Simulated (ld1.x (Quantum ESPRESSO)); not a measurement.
# A PAW potential for protactinium, from input to tests

Aim: build the potential from the settings below, then test how well it stands in for the atom: other configurations, scattering, ghost states and the plane-wave cutoff that it needs.

The numbers are computed with ld1.x (Quantum ESPRESSO) 7.5 (PBEsol, scalar-relativistic, spin-unpolarised reference atom).

### 1 Settings

Typed settings, in words:

| Item | Value |
| --- | --- |
| element | protactinium (Pa, Z = 91) |
| type | PAW |
| frozen core | [Xe] 4f14 |
| valence charge | 23 |
| reference configuration | 5d10 5f2 6s2 6p6 6d1 7s2 7p0 |
| partial waves | 6s (bound): rcut 2.00, rcutus 2.25 bohr; 7s (bound): rcut 2.00, rcutus 2.25 bohr; 6p (bound): rcut 2.40, rcutus 2.85 bohr; 7p (bound, empty): rcut 2.40, rcutus 2.85 bohr; 5d (bound): rcut 1.25, rcutus 1.50 bohr; 6d (bound): rcut 1.25, rcutus 1.50 bohr; 5f (bound): rcut 1.05, rcutus 1.35 bohr; 5f channel at 2.25 Ry: rcut 1.05, rcutus 1.35 bohr |
| local potential | all-electron potential smoothed inside 1.80 bohr (lloc = -1) |
| core correction | Bessel-smoothed model core, default radius (core density twice the valence density) |
| augmentation charge | PSQ, radius 1.15 bohr |

The outer shells as boxes (Hund's rule for the drawing; the calculation is spin-unpolarised):

```
[Xe] core
4f [↑↓][↑↓][↑↓][↑↓][↑↓][↑↓][↑↓]
5d [↑↓][↑↓][↑↓][↑↓][↑↓]
5f [↑ ][↑ ][  ][  ][  ][  ][  ]
6s [↑↓]
6p [↑↓][↑↓][↑↓]
6d [↑ ][  ][  ][  ][  ]
7s [↑↓]
7p [  ][  ][  ]
```

An earlier all-electron run gives the scale for the radii.

All-electron outer shells of the reference configuration (PBEsol, scalar-relativistic, ld1.x):

```tsv
shell	level (eV)	outermost node (bohr)	outermost maximum (bohr)
5s	-294.62	0.38	0.65
5p	-196.84	0.41	0.71
5d	-93.07	0.43	0.82
6s	-45.73	0.80	1.39
6p	-22.42	0.91	1.65
7s	-4.19	1.79	3.54
6d	-2.39	1.10	2.46
5f	-2.37	0.45	1.11
7p	-1.14	2.27	4.96
```

### 2 Generation

Contents of Pa.in:

```
 &input
   title='Pa', zed=91., rel=1, dft='PBESOL', iswitch=3,
   config='[Rn] 5f2 6d1 7s2 7p0',
   nld=4, rlderiv=3.10, eminld=-9.0, emaxld=5.0, deld=0.04
 /
 &inputp
   pseudotype=3, lpaw=.true., tm=.true., lloc=-1, rcloc=1.80,
   nlcc=.true., new_core_ps=.true.,
   which_augfun='PSQ', rmatch_augfun=1.15,
   file_pseudopw='Pa.UPF', file_wfcaegen='ae.wfc', file_wfcncgen='nc.wfc', file_beta='beta', file_chi='chi', file_wfcusgen='us.wfc'
 /
8
6S  1  0   2.00   0.00  2.00  2.25  0.0
7S  2  0   2.00   0.00  2.00  2.25  0.0
6P  2  1   6.00   0.00  2.40  2.85  0.0
7P  3  1   0.00   0.00  2.40  2.85  0.0
5D  3  2  10.00   0.00  1.25  1.50  0.0
6D  4  2   1.00   0.00  1.25  1.50  0.0
5F  4  3   2.00   0.00  1.05  1.35  0.0
5F  4  3   0.00   2.25  1.05  1.35  0.0
 &test
   configts(1)='5d10 5f2 6s2 6p6 6d1 7s2 7p0'
 /
```

Started as:

```sh
$ ld1.x < Pa.in > Pa.out
```

Output in Pa.out (without the banner and most projector matrices):

```text
     Program LD1 v.7.5
     --------------------------- All-electron run ----------------------------

     Pa
     scalar relativistic calculation

     atomic number is 91.00
     dft =PBESOL   lsd =0 sic =0 latt =0  beta=0.20 tr2=1.0E-14
     Exchange-correlation= PBESOL
                           (   1   4  10   8   0   0   0)
     mesh =1291 r(mesh) = 100.90107 a.u. xmin = -7.00 dx = 0.01250
     1 Ry =  13.60569312 eV, c = 137.03599908

     n l     nl                  e(Ry)          e(Ha)          e(eV)
     1 0     1S 1( 2.00)     -8306.6738     -4153.3369   -113018.0546
     2 0     2S 1( 2.00)     -1546.6387      -773.3194    -21043.0918
     2 1     2P 1( 6.00)     -1289.0228      -644.5114    -17538.0481
     3 0     3S 1( 2.00)      -388.9620      -194.4810     -5292.0981
     3 1     3P 1( 6.00)      -317.2884      -158.6442     -4316.9280
     4 0     4S 1( 2.00)       -98.3342       -49.1671     -1337.9051
     4 1     4P 1( 6.00)       -74.9228       -37.4614     -1019.3768
     3 2     3D 1(10.00)      -254.2390      -127.1195     -3459.0985
     5 0     5S 1( 2.00)       -21.6541       -10.8270      -294.6188
     5 1     5P 1( 6.00)       -14.4673        -7.2336      -196.8370
     4 2     4D 1(10.00)       -51.0673       -25.5336      -694.8056
     6 0     6S 1( 2.00)        -3.3612        -1.6806       -45.7310
     5 2     5D 1(10.00)        -6.8405        -3.4202       -93.0693
     4 3     4F 1(14.00)       -25.6439       -12.8220      -348.9032
     6 1     6P 1( 6.00)        -1.6475        -0.8238       -22.4156
     5 3     5F 1( 2.00)        -0.1744        -0.0872        -2.3722
     6 2     6D 1( 1.00)        -0.1754        -0.0877        -2.3861
     7 0     7S 1( 2.00)        -0.3082        -0.1541        -4.1937
     7 1     7P 1( 0.00)        -0.0839        -0.0420        -1.1416

     final scf error:  7.8E-15 reached in  28 iterations

     Etot =  -54398.430886 Ry,  -27199.215443 Ha, -740128.357012 eV

     Ekin =   63764.280389 Ry,   31882.140194 Ha,  867557.231181 eV
     Encl = -137541.827958 Ry,  -68770.913979 Ha,-1871351.902767 eV
     Eh   =   20291.164411 Ry,   10145.582206 Ha,  276075.356088 eV
     Exc  =    -912.047729 Ry,    -456.023864 Ha,  -12409.041513 eV

     normalization and overlap integrals

     s(1S/1S) =  1.000000  <r> =   0.0139  <r2> =    0.0003  r(max) =   0.0082
     s(2S/2S) =  1.000000  <r> =   0.0582  <r2> =    0.0040  r(max) =   0.0492
     s(2P/2P) =  1.000000  <r> =   0.0541  <r2> =    0.0036  r(max) =   0.0419
     s(3S/3S) =  1.000000  <r> =   0.1502  <r2> =    0.0259  r(max) =   0.1390
     s(3P/3P) =  1.000000  <r> =   0.1543  <r2> =    0.0276  r(max) =   0.1407
     s(4S/4S) =  1.000000  <r> =   0.3259  <r2> =    0.1198  r(max) =   0.3093
     s(4P/4P) =  1.000000  <r> =   0.3507  <r2> =    0.1396  r(max) =   0.3293
     s(3D/3D) =  1.000000  <r> =   0.1403  <r2> =    0.0230  r(max) =   0.1152
     s(5S/5S) =  1.000000  <r> =   0.6817  <r2> =    0.5193  r(max) =   0.6467
     s(5P/5P) =  1.000000  <r> =   0.7680  <r2> =    0.6618  r(max) =   0.7147
     s(4D/4D) =  1.000000  <r> =   0.3643  <r2> =    0.1527  r(max) =   0.3334
     s(6S/6S) =  1.000000  <r> =   1.5082  <r2> =    2.5405  r(max) =   1.3863
     s(5D/5D) =  1.000000  <r> =   0.9068  <r2> =    0.9342  r(max) =   0.8201
     s(4F/4F) =  1.000000  <r> =   0.3623  <r2> =    0.1539  r(max) =   0.2906
     s(6P/6P) =  1.000000  <r> =   1.8638  <r2> =    3.9125  r(max) =   1.6514
     s(5F/5F) =  1.000000  <r> =   1.6146  <r2> =    3.3718  r(max) =   1.1070
     s(6D/6D) =  1.000000  <r> =   3.3272  <r2> =   13.2549  r(max) =   2.4636
     s(7S/7S) =  1.000000  <r> =   4.1152  <r2> =   19.1192  r(max) =   3.5400
     s(7P/7P) =  1.000000  <r> =   6.0870  <r2> =   42.6001  r(max) =   4.9612

     ------------------------ End of All-electron run ------------------------

     --------------------- Generating PAW atomic setup --------------------

      Generating local potential from pseudized AE potential:
      Matching radius rcloc =   1.8000

      Local pseudo, rcloc= 1.802 Estimated cut-off energy=     7.71 Ry

      Computing core charge for nlcc:

       r > 0.65 : true rho core
      Core charge pseudized with two Bessel functions
      Integrated core pseudo-charge :  25.60
      Wfc-us  6S rcutus= 2.257  Estimated cut-off energy=    10.77 Ry
      Wfc-us  7S rcutus= 2.257  Estimated cut-off energy=    21.18 Ry
      Wfc-us  6P rcutus= 2.827  Estimated cut-off energy=    10.70 Ry
      Wfc-us  7P rcutus= 2.827  Estimated cut-off energy=    19.53 Ry
      Wfc-us  5D rcutus= 1.513  Estimated cut-off energy=    54.17 Ry
      Wfc-us  6D rcutus= 1.513  Estimated cut-off energy=    42.89 Ry
      Wfc-us  5F rcutus= 1.335  Estimated cut-off energy=    86.55 Ry
      Wfc-us  5F rcutus= 1.335  Estimated cut-off energy=    95.50 Ry

     Required augmentation: PSQ   radius:    1.150000

     Q pseudized with Bessel functions
     Expected ecutrho=     410.8371 due to l1=  3   l2=  3

     Estimated PAW energy =-1259.806522 Ryd

     The PAW screened D coefficients
    14.09629     5.64172     0.00000     0.00000     0.00000     0.00000
     0.00000     0.00000
     5.64172     2.28776     0.00000     0.00000     0.00000     0.00000
     0.00000     0.00000
     0.00000     0.00000     2.01526     1.39287     0.00000     0.00000
     0.00000     0.00000
     0.00000     0.00000     1.39287     0.72022     0.00000     0.00000
     0.00000     0.00000
     0.00000     0.00000     0.00000     0.00000    -6.29746    -0.87779
     0.00000     0.00000
     0.00000     0.00000     0.00000     0.00000    -0.87779     0.02242
     0.00000     0.00000
     0.00000     0.00000     0.00000     0.00000     0.00000     0.00000
    -2.08148    -1.63995
     0.00000     0.00000     0.00000     0.00000     0.00000     0.00000
    -1.63995    -1.27820

     The PAW descreened D coefficients (US)
     1.48345     0.17590     0.00000     0.00000     0.00000     0.00000
     0.00000     0.00000
     0.17590    -0.11475     0.00000     0.00000     0.00000     0.00000
     0.00000     0.00000
     0.00000     0.00000     1.90327     0.10649     0.00000     0.00000
     0.00000     0.00000
     0.00000     0.00000     0.10649    -0.30274     0.00000     0.00000
     0.00000     0.00000
     0.00000     0.00000     0.00000     0.00000    -0.35045     1.09623
     0.00000     0.00000
     0.00000     0.00000     0.00000     0.00000     1.09623     1.52089
     0.00000     0.00000
     0.00000     0.00000     0.00000     0.00000     0.00000     0.00000
    -1.10488    -0.69242
     0.00000     0.00000     0.00000     0.00000     0.00000     0.00000
    -0.69242    -0.35919

     ------------------- End of pseudopotential generation -------------------

     [... the all-electron block is printed once more ...]


     Computing logarithmic derivative in   3.10468
     Computing logarithmic derivative in   3.10468
     Computing the partial wave expansion
     R is outside the sphere for l=    0 j= 0.00
     R is outside the sphere for l=    0 j= 0.00
     R is outside the sphere for l=    1 j= 0.00
     R is outside the sphere for l=    1 j= 0.00
     R is outside the sphere for l=    2 j= 0.00
     R is outside the sphere for l=    2 j= 0.00
     R is outside the sphere for l=    3 j= 0.00
     R is outside the sphere for l=    3 j= 0.00

     ---------------------- Testing the pseudopotential ----------------------

     Pa
     scalar relativistic calculation

     atomic number is 91.00   valence charge is 23.00
     dft = SLA  PW   PSX  PSC   lsd =0 sic =0 latt =0  beta=0.20 tr2=1.0E-14
     mesh =1291 r(mesh) = 100.90107 xmin = -7.00 dx = 0.01250

     n l     nl             e AE (Ry)        e PS (Ry)    De AE-PS (Ry)
     3 2     5D   1(10.00)       -6.84047       -6.84047        0.00000
     4 3     5F   1( 2.00)       -0.17435       -0.17438        0.00003
     1 0     6S   1( 2.00)       -3.36116       -3.36116       -0.00000
     2 1     6P   1( 6.00)       -1.64752       -1.64753        0.00001
     4 2     6D   1( 1.00)       -0.17537       -0.17526       -0.00011
     2 0     7S   1( 2.00)       -0.30823       -0.30824        0.00002
     3 1     7P   1( 0.00)       -0.08391       -0.08392        0.00001

     eps = 9.0E-15  iter = 10

     Etot =  -54398.430886 Ry,  -27199.215443 Ha, -740128.357012 eV
     Etotps = -1259.806494 Ry,    -629.903247 Ha,  -17140.540556 eV

     Ekin =     690.228986 Ry,     345.114493 Ha,    9391.043770 eV
     Encl =   -1354.813228 Ry,    -677.406614 Ha,  -18433.173018 eV
     Ehrt =     316.826351 Ry,     158.413176 Ha,    4310.642108 eV
     Ecxc =    -912.048604 Ry,    -456.024302 Ha,  -12409.053416 eV
     (Ecc =     -97.285747 Ry,     -48.642874 Ha,   -1323.640024 eV)

     ---------------------- End of pseudopotential test ----------------------
```

Run time: 2.8 s. Hardware: 1 thread of Neoverse-V1, shared host. This counts the later configuration tests of the new file too.

All-electron and pseudo partial waves u(r) = r·R(r), from the program's wave files:

```csv
r (bohr),7s AE,7s PS,5f AE,5f PS
0.143,0.0497,-0.1394,-0.2616,0.0021
0.285,-0.1092,-0.2661,-0.3697,0.0300
0.428,0.1006,-0.3714,-0.0574,0.1259
0.570,0.1743,-0.4461,0.3113,0.3032
0.713,0.0683,-0.4869,0.5870,0.5245
0.855,-0.0885,-0.4926,0.7472,0.7138
0.998,-0.2115,-0.4658,0.8195,0.8187
1.140,-0.2703,-0.4120,0.8332,0.8377
1.283,-0.2691,-0.3369,0.8118,0.8120
1.425,-0.2227,-0.2486,0.7711,0.7711
1.568,-0.1468,-0.1522,0.7202,0.7202
1.710,-0.0562,-0.0544,0.6658,0.6658
1.853,0.0398,0.0424,0.6108,0.6108
1.995,0.1328,0.1340,0.5581,0.5581
2.138,0.2196,0.2197,0.5082,0.5082
2.280,0.2964,0.2964,0.4623,0.4623
2.423,0.3632,0.3632,0.4199,0.4199
2.565,0.4190,0.4190,0.3818,0.3818
2.708,0.4648,0.4648,0.3470,0.3470
2.850,0.5007,0.5007,0.3160,0.3160
2.992,0.5281,0.5281,0.2881,0.2881
3.135,0.5480,0.5480,0.2629,0.2629
3.278,0.5610,0.5610,0.2402,0.2402
3.420,0.5680,0.5680,0.2199,0.2199
3.563,0.5699,0.5699,0.2015,0.2015
3.705,0.5674,0.5674,0.1850,0.1850
```

(Part 1 of 2 ends here.)
